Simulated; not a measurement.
# CaLuH5: one candidate of a structure search

Where does this trial cell of CaLuH5 go when cell and atoms are let free?

Method: DFT PBE, scalar-relativistic, plane waves, PAW.

**1. The system as given**

It takes space group F-43m (No. 216, cubic). The conventional cell has a = 7.431 Å, b = 7.431 Å, c = 7.431 Å, α = 90.00°, β = 90.00°, γ = 90.00°. Around Ca (site symmetry -43m) lie 16 H at 3.03 to 3.22 Å and 4 Lu at 3.22 Å. Lu (site symmetry -43m) has 12 H at 3.21 Å and 4 Ca at 3.22 Å as nearest neighbours. H (site symmetry -43m) is surrounded by 4 H at 1.10 Å. H (site symmetry 3m) has 1 H at 1.10 Å as nearest neighbours.

As a file:

```cif
data_structure
_symmetry_space_group_name_H-M 'P 1'
_symmetry_Int_Tables_number 1
_cell_length_a 5.2548
_cell_length_b 5.2548
_cell_length_c 5.2548
_cell_angle_alpha 60.000
_cell_angle_beta 60.000
_cell_angle_gamma 60.000
_cell_volume 102.60
loop_
_atom_site_label
_atom_site_type_symbol
_atom_site_fract_x
_atom_site_fract_y
_atom_site_fract_z
_atom_site_occupancy
Ca1 Ca 0.25000 0.25000 0.25000 1
Lu1 Lu 0.00000 0.00000 0.00000 1
H1 H 0.50000 0.50000 0.50000 1
H2 H 0.58554 0.58554 0.58554 1
H3 H 0.58554 0.58554 0.24339 1
H4 H 0.58554 0.24339 0.58554 1
H5 H 0.24339 0.58554 0.58554 1
```

The cell is invented: random cell by space group and Wyckoff sites (F-43m, No. 216). Its size is a rough estimate.

**2. Probe: one point on a coarse mesh**

input.yaml

```yaml
crystal:
  lattice:
    - [0.0, 3.71567776, 3.71567776]
    - [3.71567776, 0.0, 3.71567776]
    - [3.71567776, 3.71567776, 0.0]
  atoms:
    - { symbol: Ca, position: [0.25, 0.25, 0.25] }
    - { symbol: Lu, position: [0.0, 0.0, 0.0] }
    - { symbol: H, position: [0.5, 0.5, 0.5] }
    - { symbol: H, position: [0.58553583, 0.58553583, 0.58553583] }
    - { symbol: H, position: [0.58553583, 0.58553583, 0.24339252] }
    - { symbol: H, position: [0.58553583, 0.24339252, 0.58553583] }
    - { symbol: H, position: [0.24339252, 0.58553583, 0.58553583] }
basis:
  ecutwfc: 420
kpoints:
  mp_grid: { grid: [4, 4, 4] }
hamiltonian:
  xc: pbe
scf:
  occupations: { method: gaussian, width: 0.1 }
  lower_state_search: "off"
output:
  forces: true
  stress: true
  eigenvalues: true
```

Run with:

```
> dft run input.yaml --threads 1 --pin off --max-ram 2048MiB --backend cpu --events-out ev --progress --plain --runs-dir out
```

The program printed:

```text
Warning: RAYON_NUM_THREADS=1 ignored (pool sized by the plan → 1); use --threads N
Engine: dft, x86_64-unknown-linux-gnu
Pseudopotentials: kind: paw
Pseudopotential: Ca, paw, valence charge 10, recommended cutoff 420 eV (normal), Ca.paw
Pseudopotential: Lu, paw, valence charge 25, recommended cutoff 420 eV (normal), Lu.paw
Pseudopotential: H, paw, valence charge 1, recommended cutoff 420 eV (normal), H.paw
Functional definition: PBE
  parameter kappa = 0.804
  parameter beta = 0.06672455060314922
  exchange = pbe_x(kappa = kappa, mu = beta*pi^2/3)
  correlation = pbe_c(beta = beta)
Crystal: 7 atoms, lattice volume = 102.599 Å³
Basis set: ecut = 420 eV, 1989 PW (Γ), exchange–correlation on 72×72×72 points (8 copies of the dense FFT grid, shifted against one another)
Bands: 27, of which v1, the nominal top of the filled ones, is band 20 counted from 1 (19 counted from 0)
Symmetry: 24 space group operations
Space group: F-43m (ITA 216), of the structure as read, at distance tolerance 4.7e-5 Å
k-points: 8 of 64 (time reversal used)
Non-local potential: Ca, projectors of the file, l = 0: 3, l = 1: 2, l = 2: 2
Non-local potential: Lu, projectors of the file, l = 0: 3, l = 1: 2, l = 2: 2, l = 3: 3
Non-local potential: H, projectors of the file, l = 0: 2, l = 1: 1
PAW form: soft (Blöchl's): semilocal exchange-correlation on the pseudo side does not see the compensation charge
PAW one-centre angular grid: Ca, 110 points (default); XC on 64 Gauss nodes
PAW one-centre angular grid: Lu, 590 points (default); XC on 64 Gauss nodes
PAW one-centre angular grid: H, 110 points (default); XC on 64 Gauss nodes
Initial density: superposition of atomic densities (neutral atoms: chi_scale 0, normalization atom), corrected by the library's trained network
Initial wavefunctions: pseudopotential atomic-orbital guess
Functional: x = pbe(κ = 0.804, μ = 0.2195149727645171), c = pbe(β = 0.06672455060314922)
SCF iter   1: F=—  HF=-16622.455995 eV  |F-HF|=—  |Δ(HF+E_count)|=         —  Δρ=6.13e-3  dr2=4.76e-2  ethr=1.77e-3  ⟨swp⟩=6.8  Hψ=1033  notcnv=0
preconditioner: auto → LDOS  [insulator: Δε(μ)=0.144 eV  Ē_g=6.888 eV  σ=0.100 eV  W_gap=0.60  n_scr=14 (ndim 8)  ℏωp=18.0 eV  f_vac=0.021  D(μ)=1.48/eV (n_scr^D=8)  ε∞_Penn≈7.8  β→1.0]
SCF iter   2: F=—  HF=-16622.453351 eV  |F-HF|=—  |Δ(HF+E_count)|=   2.64e-3  Δρ=1.48e-3  dr2=2.02e-3  ethr=1.19e-4  ⟨swp⟩=2.0  Hψ=420  notcnv=0  defer=12
SCF iter   3: F=—  HF=-16622.454359 eV  |F-HF|=—  |Δ(HF+E_count)|=   1.01e-3  Δρ=4.98e-4  dr2=2.57e-4  ethr=5.05e-6  ⟨swp⟩=2.1  Hψ=350  notcnv=0  defer=4
automatic band count: iteration 3 solves 26 bands in place of 27: the levels show a gap, and the empty bands left out lie too high to hold charge; the band table lists the bands solved (type scf.n_extra_bands for more)
SCF iter   4: F=—  HF=-16622.454446 eV  |F-HF|=—  |Δ(HF+E_count)|=   8.71e-5  Δρ=5.29e-4  dr2=3.26e-4  ethr=6.43e-7  ⟨swp⟩=2.9  Hψ=408  notcnv=0  defer=4
SCF iter   5: F=—  HF=-16622.454238 eV  |F-HF|=—  |Δ(HF+E_count)|=   2.08e-4  Δρ=2.25e-4  dr2=4.96e-5  ethr=6.43e-7  ⟨swp⟩=2.0  Hψ=345  notcnv=0  defer=4
SCF iter   6: F=—  HF=-16622.454175 eV  |F-HF|=—  |Δ(HF+E_count)|=   6.36e-5  Δρ=7.65e-5  dr2=5.69e-6  ethr=1.24e-7  ⟨swp⟩=2.1  Hψ=371  notcnv=0  defer=4
SCF iter   7: F=—  HF=-16622.454168 eV  |F-HF|=—  |Δ(HF+E_count)|=   6.84e-6  Δρ=1.32e-5  dr2=1.48e-7  ethr=1.42e-8  ⟨swp⟩=2.1  Hψ=373  notcnv=0  defer=3
SCF iter   8: F=-16622.454168 eV  HF=-16622.454168 eV  |F-HF|=2.07e-9  |Δ(HF+E_count)|=   2.09e-7  Δρ=1.41e-6  dr2=1.46e-9  ethr=2.50e-10  ⟨swp⟩=8.4  Hψ=1035  notcnv=0
SCF 1 converged in 8 iterations: F = -16622.454168 eV  dr2 = 1.46e-9
SCF converged after 8 iterations
Free energy (F): -16622.454168 eV
Harris-Foulkes:  -16622.454168 eV  (|F-HF|=2.07e-9)
Internal energy: -16622.446688 eV  (E = F + TS)
E sigma→0 (E₀):  -16622.450428 eV
Entropy (-TS):   -0.007480 eV (-1.069 meV/atom)
Fermi energy:    5.912384 eV
--- Per-component energies (eV) ---
  E_band       = -407.556784
  E_kinetic    = 749.187133
  E_local      = -9327.548820  (includes V_loc(G=0)·N_el)
  E_nonlocal   = 649.766093
  E_hartree    = 3857.399764
  E_xc         = -393.721415
  E_vxc        = -478.932549  (∫ρ·V_xc dr)
  E_paw        = -8235.076002  (= ΣΔE_a)
  E_vpaw       = 285.176427  (= ΣTr[D̂ρ^β])
  E_aug_tail   = -0.004829  (compensation charges beyond the density's cutoff)
  E_ewald      = -3922.448612
  E_smearing   = -0.007480  (= −TS)
  E_closure    = -0.000000  (closes the sum)
  Σ components = -16622.454168   (vs F -16622.454168, Δ=0.00e0)
--- Forces (eV/Å), atoms counted from 1 ---
  atom   1  Ca    -0.00000000     0.00000000     0.00000000
  atom   2  Lu     0.00000000    -0.00000000     0.00000000
  atom   3  H     -0.00000000     0.00000000     0.00000000
  atom   4  H      0.85554826     0.85554826     0.85554826
  atom   5  H     -0.85554826    -0.85554826     0.85554826
  atom   6  H     -0.85554826     0.85554826    -0.85554826
  atom   7  H      0.85554826    -0.85554826    -0.85554826
  max |Σ_I F_I| component: 6.66e-16 eV/Å
--- Stress (GPa, compression-positive) ---
       -2.060535      -0.000000      -0.000000
       -0.000000      -2.060535       0.000000
        0.000000       0.000000      -2.060535
  P = ⅓ Tr σ = -2.0605 GPa (-20.605 kbar)
--- Band table (eV; the first three rows and the last of 8) ---
  k-point 0: bands = ["-52.2635", "-36.1693", "-22.8761", "-22.8761", "-22.8761", "-17.1880", "-17.1880", "-17.1880", "-4.1873", "-0.9645", "-0.9530", "-0.9530", "-0.9530", "-0.9515", "-0.9515", "-0.9515", "3.2845", "4.3425", "4.3425", "4.3425", "6.1516", "6.1516", "6.7151", "6.7151", "6.7151", "8.3865"]
  k-point 1: bands = ["-52.2634", "-36.1694", "-22.8767", "-22.8766", "-22.8766", "-17.1909", "-17.1874", "-17.1874", "-4.0651", "-0.9641", "-0.9546", "-0.9546", "-0.9530", "-0.9509", "-0.9504", "-0.9504", "2.4722", "4.0839", "4.0839", "5.1659", "6.5337", "6.5337", "6.6766", "7.0208", "7.0208", "8.4035"]
  k-point 2: bands = ["-52.2634", "-36.1694", "-22.8773", "-22.8772", "-22.8772", "-17.1937", "-17.1868", "-17.1868", "-3.9388", "-0.9634", "-0.9561", "-0.9561", "-0.9529", "-0.9494", "-0.9494", "-0.9490", "1.9997", "3.9075", "3.9075", "5.9332", "6.2012", "6.5470", "6.5470", "8.0211", "8.0211", "8.3715"]
  k-point 7: bands = ["-52.2634", "-36.1695", "-22.8794", "-22.8787", "-22.8746", "-17.1947", "-17.1881", "-17.1857", "-3.9022", "-0.9630", "-0.9566", "-0.9556", "-0.9552", "-0.9503", "-0.9500", "-0.9490", "2.9161", "3.2514", "3.5654", "5.3563", "6.1556", "6.5600", "6.6089", "7.0724", "8.3715", "8.4634"]
```

Run time: 2 s. Hardware: 1 thread of Intel Xeon Platinum 8488C (Sapphire Rapids), shared host; peak memory 0.46 GiB.

From the probe: pressure -2.1 GPa, largest force 1.48 eV/Å, gap on this mesh none (metal). A guess like this is first relaxed loosely on the coarse mesh.

(Continued in part 2 of 3.)
